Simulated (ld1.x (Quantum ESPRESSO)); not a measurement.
# Tb: related potentials compared, part 2 of 3

Aim: generate and test one potential in full, then change a few of its settings and see what happens to hardness, ghosts and transferability.

ld1.x (Quantum ESPRESSO) 7.5; first potential BLYP, scalar-relativistic. Earlier steps stand in the parts before.

## Step 3: Testing the new file in other configurations

Contents of Tb.test.in:

```
 &input
   title='Tb', zed=65., rel=1, dft='BLYP', iswitch=2,
   config='[Xe] 4f8 5d1 6s2 6p0'
 /
 &test
   file_pseudo='Tb.UPF', nconf=8,
   configts(1)='5s2 5p6 5d1 6s2 6p0',
   configts(2)='5s2 5p6 5d1 6s1 6p0',
   configts(3)='5s2 5p6 5d1 6s0 6p0',
   configts(4)='5s2 5p6 5d0 6s0 6p0',
   configts(5)='5s2 5p6 5d2 6s0 6p0',
   configts(6)='5s2 5p6 5d1 6s1 6p1',
   configts(7)='5s1 5p6 5d1 6s2 6p0',
   configts(8)='5s2 5p6 5d0 6s2 6p1'
 /
```

Launch:

```
ld1.x < Tb.test.in > Tb.test.out
```

Tb.test.out, the pseudopotential blocks, each with the warnings that came before it:

```text
     Warning: convergence not achieved
     ---------------------- Testing the pseudopotential ----------------------

     Tb
     scalar relativistic calculation

     atomic number is 65.00   valence charge is 11.00
     dft =SLA  LYP  B88  BLYP   lsd =0 sic =0 latt =0  beta=0.20 tr2=1.0E-14
     mesh =1263 r(mesh) =  99.54529 xmin = -7.00 dx = 0.01250

     n l     nl             e AE (Ry)        e PS (Ry)    De AE-PS (Ry)
     1 0     5S   1( 2.00)       -3.75143       -3.76468        0.01326  !
     2 1     5P   1( 6.00)       -2.03194       -2.04647        0.01452  !
     3 2     5D   1( 1.00)       -0.16717       -0.16922        0.00205
     2 0     6S   1( 2.00)       -0.29807       -0.28786       -0.01020  !
     3 1     6P   1( 0.00)       -0.08788       -0.08411       -0.00377

     eps = 2.2E-09  iter =201

     Etot =  -23419.259405 Ry,  -11709.629702 Ha, -318635.256626 eV
     Etotps =  -573.354635 Ry,    -286.677317 Ha,   -7800.887210 eV

     Ekin =     148.013107 Ry,      74.006553 Ha,    2013.820906 eV
     Encl =    -265.619146 Ry,    -132.809573 Ha,   -3613.932585 eV
     Ehrt =      56.931174 Ry,      28.465587 Ha,     774.588089 eV
     Ecxc =    -512.679770 Ry,    -256.339885 Ha,   -6975.363621 eV

     ---------------------- End of pseudopotential test ----------------------

     Warning: convergence not achieved
     ---------------------- Testing the pseudopotential ----------------------

     Tb
     scalar relativistic calculation

     atomic number is 65.00   valence charge is 11.00
     dft =SLA  LYP  B88  BLYP   lsd =0 sic =0 latt =0  beta=0.20 tr2=1.0E-14
     mesh =1263 r(mesh) =  99.54529 xmin = -7.00 dx = 0.01250

     n l     nl             e AE (Ry)        e PS (Ry)    De AE-PS (Ry)
     1 0     5S   1( 2.00)       -4.22570       -4.22622        0.00051
     2 1     5P   1( 6.00)       -2.50503       -2.50695        0.00192
     3 2     5D   1( 1.00)       -0.60715       -0.60125       -0.00590  !
     2 0     6S   1( 1.00)       -0.69226       -0.67143       -0.02083  !
     3 1     6P   1( 0.00)       -0.42314       -0.40756       -0.01558  !

     eps = 2.5E-11  iter =201

     Etot =  -23418.769105 Ry,  -11709.384553 Ha, -318628.585761 eV
     Etotps =  -572.874432 Ry,    -286.437216 Ha,   -7794.353721 eV
     dEtot_ae =       0.490300 Ry
     dEtot_ps =       0.480203 Ry,   Delta E=       0.010097 Ry

     Ekin =     147.566843 Ry,      73.783421 Ha,    2007.749175 eV
     Encl =    -260.216690 Ry,    -130.108345 Ha,   -3540.428435 eV
     Ehrt =      52.168725 Ry,      26.084363 Ha,     709.791669 eV
     Ecxc =    -512.393310 Ry,    -256.196655 Ha,   -6971.466130 eV

     ---------------------- End of pseudopotential test ----------------------

     Warning: convergence not achieved
     ---------------------- Testing the pseudopotential ----------------------

     Tb
     scalar relativistic calculation

     atomic number is 65.00   valence charge is 11.00
     dft =SLA  LYP  B88  BLYP   lsd =0 sic =0 latt =0  beta=0.20 tr2=1.0E-14
     mesh =1263 r(mesh) =  99.54529 xmin = -7.00 dx = 0.01250

     n l     nl             e AE (Ry)        e PS (Ry)    De AE-PS (Ry)
     1 0     5S   1( 2.00)       -4.78180       -4.78116       -0.00064
     2 1     5P   1( 6.00)       -3.05716       -3.05606       -0.00111
     3 2     5D   1( 1.00)       -1.11540       -1.10953       -0.00587  !
     2 0     6S   1( 0.00)       -1.13329       -1.11375       -0.01954  !
     3 1     6P   1( 0.00)       -0.80646       -0.78745       -0.01901  !

     eps = 2.0E-10  iter =201

     Etot =  -23417.859795 Ry,  -11708.929897 Ha, -318616.213966 eV
     Etotps =  -571.977861 Ry,    -285.988930 Ha,   -7782.155247 eV
     dEtot_ae =       1.399610 Ry
     dEtot_ps =       1.376774 Ry,   Delta E=       0.022836 Ry

     Ekin =     145.942022 Ry,      72.971011 Ha,    1985.642369 eV
     Encl =    -252.865801 Ry,    -126.432901 Ha,   -3440.414493 eV
     Ehrt =      46.973910 Ry,      23.486955 Ha,     639.112607 eV
     Ecxc =    -512.027992 Ry,    -256.013996 Ha,   -6966.495730 eV

     ---------------------- End of pseudopotential test ----------------------

     Warning: convergence not achieved
     ---------------------- Testing the pseudopotential ----------------------

     Tb
     scalar relativistic calculation

     atomic number is 65.00   valence charge is 11.00
     dft =SLA  LYP  B88  BLYP   lsd =0 sic =0 latt =0  beta=0.20 tr2=1.0E-14
     mesh =1263 r(mesh) =  99.54529 xmin = -7.00 dx = 0.01250

     n l     nl             e AE (Ry)        e PS (Ry)    De AE-PS (Ry)
     1 0     5S   1( 2.00)       -5.60857       -5.63959        0.03103  !
     2 1     5P   1( 6.00)       -3.86293       -3.88759        0.02466  !
     3 2     5D   1( 0.00)       -1.82305       -1.83576        0.01271  !
     2 0     6S   1( 0.00)       -1.70503       -1.71117        0.00615  !
     3 1     6P   1( 0.00)       -1.30153       -1.30649        0.00496

     eps = 3.9E-09  iter =201

     Etot =  -23416.398524 Ry,  -11708.199262 Ha, -318596.332369 eV
     Etotps =  -570.509210 Ry,    -285.254605 Ha,   -7762.173229 eV
     dEtot_ae =       2.860880 Ry
     dEtot_ps =       2.845425 Ry,   Delta E=       0.015455 Ry

     Ekin =     143.009756 Ry,      71.504878 Ha,    1945.746854 eV
     Encl =    -242.007500 Ry,    -121.003750 Ha,   -3292.679779 eV
     Ehrt =      39.739366 Ry,      19.869683 Ha,     540.681619 eV
     Ecxc =    -511.250832 Ry,    -255.625416 Ha,   -6955.921924 eV

     ---------------------- End of pseudopotential test ----------------------

     Warning: convergence not achieved
     ---------------------- Testing the pseudopotential ----------------------

     Tb
     scalar relativistic calculation

     atomic number is 65.00   valence charge is 11.00
     dft =SLA  LYP  B88  BLYP   lsd =0 sic =0 latt =0  beta=0.20 tr2=1.0E-14
     mesh =1263 r(mesh) =  99.54529 xmin = -7.00 dx = 0.01250

     n l     nl             e AE (Ry)        e PS (Ry)    De AE-PS (Ry)
     1 0     5S   1( 2.00)       -4.08314       -4.05392       -0.02922  !
     2 1     5P   1( 6.00)       -2.37122       -2.34799       -0.02324  !
     3 2     5D   1( 2.00)       -0.51851       -0.49820       -0.02031  !
     2 0     6S   1( 0.00)       -0.63912       -0.61590       -0.02322  !
     3 1     6P   1( 0.00)       -0.38769       -0.37196       -0.01573  !

     eps = 2.5E-10  iter =201

     Etot =  -23418.665621 Ry,  -11709.332810 Ha, -318627.177788 eV
     Etotps =  -572.777120 Ry,    -286.388560 Ha,   -7793.029728 eV
     dEtot_ae =       0.593784 Ry
     dEtot_ps =       0.577514 Ry,   Delta E=       0.016269 Ry

     Ekin =     148.452005 Ry,      74.226002 Ha,    2019.792423 eV
     Encl =    -262.286680 Ry,    -131.143340 Ha,   -3568.592072 eV
     Ehrt =      53.714114 Ry,      26.857057 Ha,     730.817745 eV
     Ecxc =    -512.656559 Ry,    -256.328280 Ha,   -6975.047824 eV

     ---------------------- End of pseudopotential test ----------------------

     Warning: convergence not achieved
     ---------------------- Testing the pseudopotential ----------------------

     Tb
     scalar relativistic calculation

     atomic number is 65.00   valence charge is 11.00
     dft =SLA  LYP  B88  BLYP   lsd =0 sic =0 latt =0  beta=0.20 tr2=1.0E-14
     mesh =1263 r(mesh) =  99.54529 xmin = -7.00 dx = 0.01250

     n l     nl             e AE (Ry)        e PS (Ry)    De AE-PS (Ry)
     1 0     5S   1( 2.00)       -3.84942       -3.86455        0.01513  !
     2 1     5P   1( 6.00)       -2.12895       -2.14531        0.01636  !
     3 2     5D   1( 1.00)       -0.24553       -0.25059        0.00505  !
     2 0     6S   1( 1.00)       -0.35648       -0.34668       -0.00980  !
     3 1     6P   1( 1.00)       -0.12922       -0.12545       -0.00377

     eps = 5.1E-11  iter =201

     Etot =  -23419.040725 Ry,  -11709.520362 Ha, -318632.281337 eV
     Etotps =  -573.139711 Ry,    -286.569855 Ha,   -7797.963021 eV
     dEtot_ae =       0.218680 Ry
     dEtot_ps =       0.214924 Ry,   Delta E=       0.003756 Ry

     Ekin =     147.765260 Ry,      73.882630 Ha,    2010.448783 eV
     Encl =    -264.242772 Ry,    -132.121386 Ha,   -3595.206072 eV
     Ehrt =      55.927526 Ry,      27.963763 Ha,     760.932758 eV
     Ecxc =    -512.589725 Ry,    -256.294862 Ha,   -6974.138490 eV

     ---------------------- End of pseudopotential test ----------------------

     Warning: convergence not achieved
     Warning: n=1, l=0 expected 0 nodes, found 1
     Warning: n=2, l=1 expected 0 nodes, found 1
     ---------------------- Testing the pseudopotential ----------------------

     Tb
     scalar relativistic calculation

     atomic number is 65.00   valence charge is 11.00
     dft =SLA  LYP  B88  BLYP   lsd =0 sic =0 latt =0  beta=0.20 tr2=1.0E-14
     mesh =1263 r(mesh) =  99.54529 xmin = -7.00 dx = 0.01250

     n l     nl             e AE (Ry)        e PS (Ry)    De AE-PS (Ry)
     1 0     5S   1( 1.00)       -4.61717       -4.71198        0.09481  !
     2 1     5P   1( 6.00)       -2.85091       -2.92985        0.07894  !
     3 2     5D   1( 1.00)       -0.81255       -0.85568        0.04313  !
     2 0     6S   1( 2.00)       -0.78936       -0.76531       -0.02405  !
     3 1     6P   1( 0.00)       -0.48156       -0.45926       -0.02230  !

     eps = 2.7E-09  iter =201

     Etot =  -23415.091062 Ry,  -11707.545531 Ha, -318578.543438 eV
     Etotps =  -569.141144 Ry,    -284.570572 Ha,   -7743.559753 eV
     dEtot_ae =       4.168342 Ry
     dEtot_ps =       4.213490 Ry,   Delta E=      -0.045148 Ry

     Ekin =     137.233150 Ry,      68.616575 Ha,    1867.152126 eV
     Encl =    -243.384566 Ry,    -121.692283 Ha,   -3311.415711 eV
     Ehrt =      48.382379 Ry,      24.191189 Ha,     658.275797 eV
     Ecxc =    -511.372107 Ry,    -255.686054 Ha,   -6957.571966 eV

     ---------------------- End of pseudopotential test ----------------------

     Warning: convergence not achieved
     ---------------------- Testing the pseudopotential ----------------------

     Tb
     scalar relativistic calculation

     atomic number is 65.00   valence charge is 11.00
     dft =SLA  LYP  B88  BLYP   lsd =0 sic =0 latt =0  beta=0.20 tr2=1.0E-14
     mesh =1263 r(mesh) =  99.54529 xmin = -7.00 dx = 0.01250

     n l     nl             e AE (Ry)        e PS (Ry)    De AE-PS (Ry)
     1 0     5S   1( 2.00)       -3.99011       -4.05753        0.06742  !
     2 1     5P   1( 6.00)       -2.25934       -2.32092        0.06159  !
     3 2     5D   1( 0.00)       -0.32588       -0.35887        0.03298  !
     2 0     6S   1( 2.00)       -0.39581       -0.39016       -0.00565  !
     3 1     6P   1( 1.00)       -0.14656       -0.14313       -0.00344

     eps = 6.0E-10  iter =201

     Etot =  -23419.131902 Ry,  -11709.565951 Ha, -318633.521867 eV
     Etotps =  -573.212694 Ry,    -286.606347 Ha,   -7798.956008 eV
     dEtot_ae =       0.127502 Ry
     dEtot_ps =       0.141941 Ry,   Delta E=      -0.014438 Ry

     Ekin =     146.150382 Ry,      73.075191 Ha,    1988.477253 eV
     Encl =    -261.360559 Ry,    -130.680280 Ha,   -3555.991564 eV
     Ehrt =      54.288567 Ry,      27.144284 Ha,     738.633583 eV
     Ecxc =    -512.291084 Ry,    -256.145542 Ha,   -6970.075281 eV

     ---------------------- End of pseudopotential test ----------------------
```

Excitation and ionisation energies from 5s2 5p6 5d1 6s2 6p0, with the error of the potential. A star marks tests that logged a warning.

```csv
valence configuration,charge,ΔE all-electron (eV),error AE − PS (meV)
5s2 5p6 5d1 6s1 6p0 *,+1,6.671,+137
5s2 5p6 5d1 6s0 6p0 *,+2,19.043,+311
5s2 5p6 5d0 6s0 6p0 *,+3,38.924,+210
5s2 5p6 5d2 6s0 6p0 *,+1,8.079,+221
5s2 5p6 5d1 6s1 6p1 *,0,2.975,+51
5s1 5p6 5d1 6s2 6p0 *,+1,56.713,-614
5s2 5p6 5d0 6s2 6p1 *,0,1.735,-196
```

(Continued in part 3 of 3.)

Run times: of two timed runs behind this, the shorter needed 7 s of wall time and the longer 12 s, on one thread (processor not recorded).
